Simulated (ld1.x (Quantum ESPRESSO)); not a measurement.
# Pseudopotential generation for Tm: TM, PBEsol

Aim: build the potential from the settings below, then test how well it stands in for the atom: other configurations, scattering, ghost states and the plane-wave cutoff that it needs.

Method: ld1.x (Quantum ESPRESSO) 7.5, PBEsol, scalar-relativistic.

## 1. Starting point

The settings as typed:

* element: thulium (Tm, Z = 69)
* type: norm-conserving Troullier–Martins (Kleinman–Bylander form)
* frozen core: [Xe]
* valence charge: 15
* reference configuration: 4f13 5d0 6s2 6p0
* partial waves: 6s (bound): rc 2.80 bohr; 6p (bound, empty): rc 3.75 bohr; 4f (bound): rc 1.15 bohr; 5d (bound, empty): rc 3.00 bohr
* local potential: the d channel
* core correction: Bessel-smoothed model core, default radius (core density twice the valence density)

The nodes and maxima of the atom's own shells, from an earlier all-electron run, set the scale for the radii.

All-electron outer shells of the reference configuration (PBEsol, scalar-relativistic, ld1.x):

| shell | level (eV) | outermost node (bohr) | outermost maximum (bohr) |
| --- | --- | --- | --- |
| 5s | -53.42 | 0.59 | 1.10 |
| 5p | -26.94 | 0.64 | 1.26 |
| 6s | -3.89 | 1.49 | 3.33 |
| 4f | -3.14 | – | 0.50 |
| 6p | -1.10 | 1.84 | 4.67 |
| 5d | -0.80 | 0.72 | 2.10 |

## 2. The generation run

The input, Tm.in:

```
 &input
   title='Tm', zed=69., rel=1, dft='PBESOL', iswitch=3,
   config='[Xe] 4f13 5d0 6s2 6p0',
   nld=4, rlderiv=4.05, eminld=-2.0, emaxld=5.0, deld=0.02
 /
 &inputp
   pseudotype=2, tm=.true., lloc=2,
   nlcc=.true., new_core_ps=.true.,
   file_pseudopw='Tm.UPF', file_wfcaegen='ae.wfc', file_wfcncgen='nc.wfc', file_beta='beta', file_chi='chi'
 /
4
6S  1  0   2.00   0.00  2.80  2.80  0.0
6P  2  1   0.00   0.00  3.75  3.75  0.0
4F  4  3  13.00   0.00  1.15  1.15  0.0
5D  3  2   0.00   0.00  3.00  3.00  0.0
 &test
   configts(1)='4f13 5d0 6s2 6p0'
 /
```

Started as:

```sh
$ ld1.x < Tm.in > Tm.out
```

Output in Tm.out (without the banner and most projector matrices):

```text
     Program LD1 v.7.5
     --------------------------- All-electron run ----------------------------

     Tm
     scalar relativistic calculation

     atomic number is 69.00
     dft =PBESOL   lsd =0 sic =0 latt =0  beta=0.20 tr2=1.0E-14
     Exchange-correlation= PBESOL
                           (   1   4  10   8   0   0   0)
     mesh =1269 r(mesh) = 101.07810 a.u. xmin = -7.00 dx = 0.01250
     1 Ry =  13.60569312 eV, c = 137.03599908

     n l     nl                  e(Ry)          e(Ha)          e(eV)
     1 0     1S 1( 2.00)     -4356.1639     -2178.0819    -59268.6290
     2 0     2S 1( 2.00)      -734.9716      -367.4858     -9999.7985
     2 1     2P 1( 6.00)      -648.9680      -324.4840     -8829.6601
     3 0     3S 1( 2.00)      -165.1639       -82.5819     -2247.1691
     3 1     3P 1( 6.00)      -139.1267       -69.5634     -1892.9157
     4 0     4S 1( 2.00)       -32.5141       -16.2571      -442.3770
     4 1     4P 1( 6.00)       -23.9586       -11.9793      -325.9733
     3 2     3D 1(10.00)      -106.9820       -53.4910     -1455.5644
     5 0     5S 1( 2.00)        -3.9264        -1.9632       -53.4213
     5 1     5P 1( 6.00)        -1.9798        -0.9899       -26.9362
     4 2     4D 1(10.00)       -12.6034        -6.3017      -171.4787
     4 3     4F 1(13.00)        -0.2306        -0.1153        -3.1375
     5 2     5D 1( 0.00)        -0.0590        -0.0295        -0.8029
     6 0     6S 1( 2.00)        -0.2860        -0.1430        -3.8919
     6 1     6P 1( 0.00)        -0.0808        -0.0404        -1.0987

     final scf error:  2.8E-15 reached in  34 iterations

     Etot =  -27126.386792 Ry,  -13563.193396 Ha, -369073.294224 eV

     Ekin =   29486.387552 Ry,   14743.193776 Ha,  401182.740335 eV
     Encl =  -66686.233853 Ry,  -33343.116926 Ha, -907312.433327 eV
     Eh   =   10635.161712 Ry,    5317.580856 Ha,  144698.746561 eV
     Exc  =    -561.702202 Ry,    -280.851101 Ha,   -7642.347793 eV

     normalization and overlap integrals

     s(1S/1S) =  1.000000  <r> =   0.0200  <r2> =    0.0005  r(max) =   0.0126
     s(2S/2S) =  1.000000  <r> =   0.0849  <r2> =    0.0085  r(max) =   0.0718
     s(2P/2P) =  1.000000  <r> =   0.0754  <r2> =    0.0069  r(max) =   0.0588
     s(3S/3S) =  1.000000  <r> =   0.2210  <r2> =    0.0558  r(max) =   0.2026
     s(3P/3P) =  1.000000  <r> =   0.2204  <r2> =    0.0563  r(max) =   0.2001
     s(4S/4S) =  1.000000  <r> =   0.4979  <r2> =    0.2800  r(max) =   0.4623
     s(4P/4P) =  1.000000  <r> =   0.5286  <r2> =    0.3180  r(max) =   0.4860
     s(3D/3D) =  1.000000  <r> =   0.1999  <r2> =    0.0469  r(max) =   0.1638
     s(5S/5S) =  1.000000  <r> =   1.2301  <r2> =    1.7066  r(max) =   1.0952
     s(5P/5P) =  1.000000  <r> =   1.4734  <r2> =    2.4817  r(max) =   1.2566
     s(4D/4D) =  1.000000  <r> =   0.5718  <r2> =    0.3798  r(max) =   0.4983
     s(4F/4F) =  1.000001  <r> =   0.8111  <r2> =    0.9287  r(max) =   0.4983
     s(5D/5D) =  1.000000  <r> =   3.7196  <r2> =   18.3534  r(max) =   2.0978
     s(6S/6S) =  1.000000  <r> =   3.9540  <r2> =   17.8552  r(max) =   3.3314
     s(6P/6P) =  1.000000  <r> =   5.8078  <r2> =   39.2421  r(max) =   4.6688

     ------------------------ End of All-electron run ------------------------

     --------------------- Generating NC pseudopotential ---------------------

      Generating local pot.: lloc=2, matching radius rcloc =   3.0000

      Computing core charge for nlcc:

       r > 0.64 : true rho core
      Core charge pseudized with two Bessel functions
      Integrated core pseudo-charge :  35.74

      Wfc   6S  rcut= 2.832  Using Troullier-Martins method

      Wfc   6P  rcut= 3.728  Using Troullier-Martins method

      Wfc   4F  rcut= 1.151  Using Troullier-Martins method

     ------------------- End of pseudopotential generation -------------------

     [... the all-electron block is printed once more ...]


     Computing logarithmic derivative in   4.04371
     Computing logarithmic derivative in   4.04371
     Computing the partial wave expansion
     R is outside the sphere for l=    0 j= 0.00
     R is outside the sphere for l=    1 j= 0.00
       no projector for channel:   2
     R is outside the sphere for l=    3 j= 0.00

     ---------------------- Testing the pseudopotential ----------------------

     Tm
     scalar relativistic calculation

     atomic number is 69.00   valence charge is 15.00
     dft =PBESOL   lsd =0 sic =0 latt =0  beta=0.20 tr2=1.0E-14
     mesh =1269 r(mesh) = 101.07810 xmin = -7.00 dx = 0.01250

     n l     nl             e AE (Ry)        e PS (Ry)    De AE-PS (Ry)
     4 3     4F   1(13.00)       -0.23060       -0.23059       -0.00001
     3 2     5D   1( 0.00)       -0.05901       -0.05901        0.00000
     1 0     6S   1( 2.00)       -0.28605       -0.28605        0.00000
     2 1     6P   1( 0.00)       -0.08075       -0.08075       -0.00000

     eps = 3.0E-15  iter = 15

     Etot =  -27126.386792 Ry,  -13563.193396 Ha, -369073.294224 eV
     Etotps =  -334.811264 Ry,    -167.405632 Ha,   -4555.339313 eV

     Ekin =     472.111811 Ry,     236.055906 Ha,    6423.408422 eV
     Encl =    -442.114543 Ry,    -221.057271 Ha,   -6015.274794 eV
     Ehrt =     205.047885 Ry,     102.523943 Ha,    2789.818603 eV
     Ecxc =    -177.076169 Ry,     -88.538084 Ha,   -2409.244015 eV
     (Ecc =    -129.288951 Ry,     -64.644475 Ha,   -1759.065788 eV)
     Epseu=    -392.780249 Ry,    -196.390124 Ha,   -5344.047529 eV

     ---------------------- End of pseudopotential test ----------------------
```

It took 2.5 s on 1 thread of Neoverse-V1, shared host. (Generation and the later configuration tests together.)

Partial waves on a coarse radial grid (AE all-electron, PS pseudo):

```
r (bohr)    6p AE   6p PS
   0.188  -0.0570  0.0013
   0.375   0.0923  0.0051
   0.562   0.0409  0.0115
   0.750  -0.0781  0.0205
   0.938  -0.1539  0.0321
   1.125  -0.1739  0.0462
   1.312  -0.1532  0.0630
   1.500  -0.1078  0.0825
   1.688  -0.0501  0.1047
   1.875   0.0115  0.1295
   2.062   0.0727  0.1568
   2.250   0.1309  0.1866
   2.438   0.1846  0.2183
   2.625   0.2328  0.2512
   2.812   0.2758  0.2845
   3.000   0.3138  0.3171
   3.188   0.3468  0.3477
   3.375   0.3747  0.3748
   3.562   0.3978  0.3978
   3.750   0.4167  0.4167
   3.938   0.4313  0.4313
   4.125   0.4421  0.4421
   4.312   0.4492  0.4492
   4.500   0.4532  0.4532
   4.688   0.4542  0.4542
   4.875   0.4527  0.4527
```

## 3. Configuration tests

The input, Tm.test.in:

```
 &input
   title='Tm', zed=69., rel=1, dft='PBESOL', iswitch=2,
   config='[Xe] 4f13 5d0 6s2 6p0'
 /
 &test
   file_pseudo='Tm.UPF', nconf=8,
   configts(1)='4f13 5d0 6s2 6p0',
   configts(2)='4f13 5d0 6s1 6p0',
   configts(3)='4f13 5d0 6s0 6p0',
   configts(4)='4f12 5d0 6s0 6p0',
   configts(5)='4f13 5d0 6s1 6p1',
   configts(6)='4f12 5d0 6s2 6p0',
   configts(7)='4f13 5d1 6s0 6p0',
   configts(8)='4f12 5d1 6s1 6p0'
 /
```

Started as:

```sh
$ ld1.x < Tm.test.in > Tm.test.out
```

Tm.test.out, the pseudopotential blocks, each with the warnings that came before it:

```text
     ---------------------- Testing the pseudopotential ----------------------

     Tm
     scalar relativistic calculation

     atomic number is 69.00   valence charge is 15.00
     dft =PBESOL   lsd =0 sic =0 latt =0  beta=0.20 tr2=1.0E-14
     mesh =1269 r(mesh) = 101.07810 xmin = -7.00 dx = 0.01250

     n l     nl             e AE (Ry)        e PS (Ry)    De AE-PS (Ry)
     4 3     4F   1(13.00)       -0.23060       -0.23059       -0.00001
     3 2     5D   1( 0.00)       -0.05901       -0.05901        0.00000
     1 0     6S   1( 2.00)       -0.28605       -0.28605        0.00000
     2 1     6P   1( 0.00)       -0.08075       -0.08075       -0.00000

     eps = 6.3E-16  iter =  9

     Etot =  -27126.386792 Ry,  -13563.193396 Ha, -369073.294222 eV
     Etotps =  -334.811264 Ry,    -167.405632 Ha,   -4555.339317 eV

     Ekin =     472.111810 Ry,     236.055905 Ha,    6423.408405 eV
     Encl =    -442.114543 Ry,    -221.057271 Ha,   -6015.274795 eV
     Ehrt =     205.047885 Ry,     102.523943 Ha,    2789.818604 eV
     Ecxc =    -177.076169 Ry,     -88.538084 Ha,   -2409.244014 eV
     (Ecc =    -129.288951 Ry,     -64.644475 Ha,   -1759.065788 eV)
     Epseu=    -392.780248 Ry,    -196.390124 Ha,   -5344.047516 eV

     ---------------------- End of pseudopotential test ----------------------

     Warning: n=2, l=1 expected 0 nodes, found 1
     ---------------------- Testing the pseudopotential ----------------------

     Tm
     [...]
     n l     nl             e AE (Ry)        e PS (Ry)    De AE-PS (Ry)
     4 3     4F   1(13.00)       -0.72063       -0.72028       -0.00035
     3 2     5D   1( 0.00)       -0.48335       -0.48541        0.00205
     1 0     6S   1( 1.00)       -0.67266       -0.67424        0.00158
     2 1     6P   1( 0.00)       -0.40139       -0.45392        0.05253  !

     eps = 4.2E-16  iter = 10

     Etot =  -27125.911259 Ry,  -13562.955630 Ha, -369066.824272 eV
     Etotps =  -334.335006 Ry,    -167.167503 Ha,   -4548.859495 eV
     dEtot_ae =       0.475533 Ry
     dEtot_ps =       0.476258 Ry,   Delta E=      -0.000726 Ry

     [...]
     ---------------------- End of pseudopotential test ----------------------

     ---------------------- Testing the pseudopotential ----------------------

     Tm
     [...]
     n l     nl             e AE (Ry)        e PS (Ry)    De AE-PS (Ry)
     4 3     4F   1(13.00)       -1.29225       -1.29544        0.00319
     3 2     5D   1( 0.00)       -0.98175       -0.99131        0.00956  !
     1 0     6S   1( 0.00)       -1.09336       -1.10148        0.00811  !
     2 1     6P   1( 0.00)       -0.75031       -0.75031        0.00000

     eps = 4.7E-15  iter =  9

     Etot =  -27125.030639 Ry,  -13562.515320 Ha, -369054.842832 eV
     Etotps =  -333.449925 Ry,    -166.724963 Ha,   -4536.817352 eV
     dEtot_ae =       1.356152 Ry
     dEtot_ps =       1.361339 Ry,   Delta E=      -0.005187 Ry

     [...]
     ---------------------- End of pseudopotential test ----------------------

     Warning: n=1, l=0 expected 0 nodes, found 1
     Warning: n=4, l=3 expected 0 nodes, found 1
     ---------------------- Testing the pseudopotential ----------------------

     Tm
     [...]
     n l     nl             e AE (Ry)        e PS (Ry)    De AE-PS (Ry)
     4 3     4F   1(12.00)       -2.63062       -2.84645        0.21583  !
     3 2     5D   1( 0.00)       -1.83583       -1.90424        0.06841  !
     1 0     6S   1( 0.00)       -1.74596       -1.74596        0.00000
     2 1     6P   1( 0.00)       -1.30062       -1.30062        0.00000

     eps = 5.6E-15  iter =  7

     Etot =  -27123.085688 Ry,  -13561.542844 Ha, -369028.380419 eV
     Etotps =  -331.408875 Ry,    -165.704438 Ha,   -4509.047454 eV
     dEtot_ae =       3.301104 Ry
     dEtot_ps =       3.402389 Ry,   Delta E=      -0.101286 Ry

     [...]
     ---------------------- End of pseudopotential test ----------------------

     ---------------------- Testing the pseudopotential ----------------------

     Tm
     [...]
     n l     nl             e AE (Ry)        e PS (Ry)    De AE-PS (Ry)
     4 3     4F   1(13.00)       -0.34462       -0.33398       -0.01064  !
     3 2     5D   1( 0.00)       -0.13759       -0.13292       -0.00466
     1 0     6S   1( 1.00)       -0.34943       -0.34589       -0.00354
     2 1     6P   1( 1.00)       -0.13165       -0.12965       -0.00200

     eps = 6.9E-15  iter = 15

     Etot =  -27126.175295 Ry,  -13563.087647 Ha, -369070.416662 eV
     Etotps =  -334.599864 Ry,    -167.299932 Ha,   -4552.463074 eV
     dEtot_ae =       0.211497 Ry
     dEtot_ps =       0.211400 Ry,   Delta E=       0.000097 Ry

     [...]
     ---------------------- End of pseudopotential test ----------------------

     BEWARE! Errors in PS-KS equations
     Warning: n=3, l=2 expected 0 nodes, found 2
     ---------------------- Testing the pseudopotential ----------------------

     Tm
     [...]
     n l     nl             e AE (Ry)        e PS (Ry)    De AE-PS (Ry)
     4 3     4F   1(12.00)       -1.35680       -1.87351        0.51671  !
     3 2     5D   1( 0.00)       -0.69590       -0.69590        0.00000
     1 0     6S   1( 2.00)       -0.79706       -0.79706        0.00000
     2 1     6P   1( 0.00)       -0.47840       -0.47840        0.00000

     eps = 3.4E-23  iter =  6

     Etot =  -27125.615880 Ry,  -13562.807940 Ha, -369062.805430 eV
     Etotps =  -153.365216 Ry,     -76.682608 Ha,   -2086.640071 eV
     dEtot_ae =       0.770912 Ry
     dEtot_ps =     181.446048 Ry,   Delta E=    -180.675136 Ry

     [...]
     ---------------------- End of pseudopotential test ----------------------

     ---------------------- Testing the pseudopotential ----------------------

     Tm
     [...]
     n l     nl             e AE (Ry)        e PS (Ry)    De AE-PS (Ry)
     4 3     4F   1(13.00)       -0.60908       -0.59188       -0.01720  !
     3 2     5D   1( 1.00)       -0.41158       -0.41070       -0.00088
     1 0     6S   1( 0.00)       -0.61837       -0.62042        0.00205
     2 1     6P   1( 0.00)       -0.36414       -0.36979        0.00565  !

     eps = 9.5E-15  iter = 11

     Etot =  -27125.712829 Ry,  -13562.856415 Ha, -369064.124496 eV
     Etotps =  -334.134882 Ry,    -167.067441 Ha,   -4546.136671 eV
     dEtot_ae =       0.673962 Ry
     dEtot_ps =       0.676382 Ry,   Delta E=      -0.002420 Ry

     [...]
     ---------------------- End of pseudopotential test ----------------------

     BEWARE! Errors in PS-KS equations
     ---------------------- Testing the pseudopotential ----------------------

     Tm
     [...]
     n l     nl             e AE (Ry)        e PS (Ry)    De AE-PS (Ry)
     4 3     4F   1(12.00)       -1.19304       -1.91547        0.72243  !
     3 2     5D   1( 1.00)       -0.59322       -1.13934        0.54612  !
     1 0     6S   1( 1.00)       -0.73146       -0.91874        0.18728  !
     2 1     6P   1( 0.00)       -0.43423       -0.43423        0.00000

     eps = 8.6E-15  iter = 39

     Etot =  -27125.495582 Ry,  -13562.747791 Ha, -369061.168694 eV
     Etotps =  -333.839916 Ry,    -166.919958 Ha,   -4542.123443 eV
     dEtot_ae =       0.891210 Ry
     dEtot_ps =       0.971349 Ry,   Delta E=      -0.080139 Ry

     [...]
     ---------------------- End of pseudopotential test ----------------------
```

2 tests gave no usable energy difference (4f12 5d0 6s2 6p0; 4f12 5d1 6s1 6p0).

Energies count from the reference configuration 4f13 5d0 6s2 6p0; the error is all-electron less pseudo. A star marks tests that logged a warning.

| valence configuration | charge | ΔE all-electron (eV) | error AE − PS (meV) |
| --- | --- | --- | --- |
| 4f13 5d0 6s1 6p0 * | +1 | 6.470 | -9.9 |
| 4f13 5d0 6s0 6p0 | +2 | 18.451 | -71 |
| 4f12 5d0 6s0 6p0 * | +3 | 44.914 | -1378 |
| 4f13 5d0 6s1 6p1 | 0 | 2.878 | +1.3 |
| 4f13 5d1 6s0 6p0 | +1 | 9.170 | -33 |

## 4. Does it scatter like the atom?

Taken from the files of the generation run. The phase is arctan(r·u′/u) with u = r·R, unwrapped, with energies in Ry. A pole is an energy at which the radial function vanishes at the test radius. The pseudo phase is shifted by a multiple of π to meet the all-electron one at the reference energy. Levels narrower than the energy grid can be missing from the poles. The last column is the largest difference on the grid between −1 and +1 Ry.

| channel | radius (bohr) | reference (Ry) | poles AE | poles PS | window around the reference with phases within 0.05 rad (Ry) | largest difference near zero (rad) |
| --- | --- | --- | --- | --- | --- | --- |
| s | 4.04 | -0.29 | 0.36, 3.86 | -1.49, 0.36, 3.33 | -1.5 to 1.4 | 0.005 |
| p | 4.04 | -0.08 | -1.97, 1.10, 4.86 | 0.05, 1.21, 4.57 | -1.9 to 0.0 | 3.114 |
| d | 4.04 | -0.06 | 0.20, 2.55 | 0.20, 2.61 | below 1.0 | 0.024 |
| f | 4.04 | -0.23 | -0.23, 1.91, 4.84 | -0.23, 1.95 | below 2.8 | 0.046 |

Phases (rad) along the scan:

```
E (Ry)    p AE     p PS    f AE    f PS
 -2.00   1.210   -1.761   1.411   1.411
 -1.52  -1.786   -1.795   1.393   1.393
 -1.04  -1.846   -1.854   1.367   1.367
 -0.56  -1.981   -1.990   1.324   1.324
 -0.08  -2.647   -2.647  -1.877  -1.876
  0.40  -4.362   -7.447  -2.087  -2.083
  0.88  -4.654   -7.768  -3.328  -3.282
  1.36  -4.767   -7.884  -4.482  -4.469
  1.84  -4.869   -7.979  -4.693  -4.684
  2.32  -5.077   -8.153  -4.816  -4.801
  2.80  -6.506   -9.435  -5.027  -4.971
  3.28  -7.570  -10.733  -6.818  -6.124
  3.76  -7.733  -10.896  -7.651  -7.580
  4.24  -7.801  -10.964  -7.779  -7.749
  4.72  -7.843  -11.009  -7.841  -7.817
```

## 5. Cutoff and ghost test in a Bessel basis

A separate test, outside the generator: the pseudo-atom's Hamiltonian at the reference potential is diagonalised in spherical Bessel functions j_l(qr) that vanish at 20 bohr, with q² up to the cutoff.

All-electron valence levels (Ry): 6s -0.2861, 6p -0.0808, 4f -0.2306, 5d -0.0590. The lowest levels of each channel (Ry) by cutoff; the last column sums, over occupied levels, occupation times the distance from the level at 400 Ry. A positive value at high cutoff is not a bound level.

```
cutoff (Ry)     s #1     s #2     p #1     f #1     d #1  Σ f·Δε (mRy)
          8  -1.1678  -0.2849  -0.0807   0.0987  -0.0254        4279.2
         25  -1.4831  -0.2860  -0.0807   0.0987  -0.0590        4276.8
         50  -1.4836  -0.2861  -0.0807   0.0987  -0.0590        4276.7
        100  -1.4836  -0.2861  -0.0807   0.0987  -0.0590        4276.7
        180  -1.4836  -0.2861  -0.0807   0.0692  -0.0590        3893.6
        300  -1.4836  -0.2861  -0.0807  -0.2298  -0.0590           5.7
        400  -1.4836  -0.2861  -0.0807  -0.2303  -0.0590           0.0
```

The sum stays within 10 mRy from 300 Ry and within 1 mRy only somewhere over 300 Ry. The sum leaves out empty levels, which can need more. Ghost test: ghost state, bound below the all-electron valence or empty levels of the same l: s at -20.2 eV.

## 6. What came out

| quantity | value |
| --- | --- |
| cutoffs for 10 and 1 mRy, occupied levels | 300 Ry and over 300 Ry |
| bound ghosts | s at -20.19 eV |
| largest test error (AE − PS) | -1378 meV, for 4f12 5d0 6s0 6p0 (one of 4 tests with a warning) (2 tests unsolved) |
| largest phase difference near zero energy, channels read | 3.114 rad |

**Reading.** A bound ghost (s) makes it unfit for use: electrons can fall into a state that the atom doesn't have. By total energies transferability is poor: the largest error is 1378 meV on 44.9 eV, for 4f12 5d0 6s0 6p0. Of the tests 2 gave no usable energy difference, which is a warning in itself. By its cutoff, 300 Ry for the looser tolerance, it is very hard. The tighter tolerance needs over 300 Ry, and converged work needs a cutoff nearer that. The slowest occupied level is 4f: taken alone it needs 300 Ry to come within 1 mRy, against 10 Ry for 6s. Of the channels read, p scatters worst near zero energy, by up to 3.11 rad. A step near π is an extra or missing state, not a misfit of shape. The pseudo curves have poles with no partner nearby in the atom's: s at -1.49 Ry, p at 0.05 Ry. At positive energy that is a spurious or a displaced resonance. These are tests on the free atom; a crystal test is still owed.
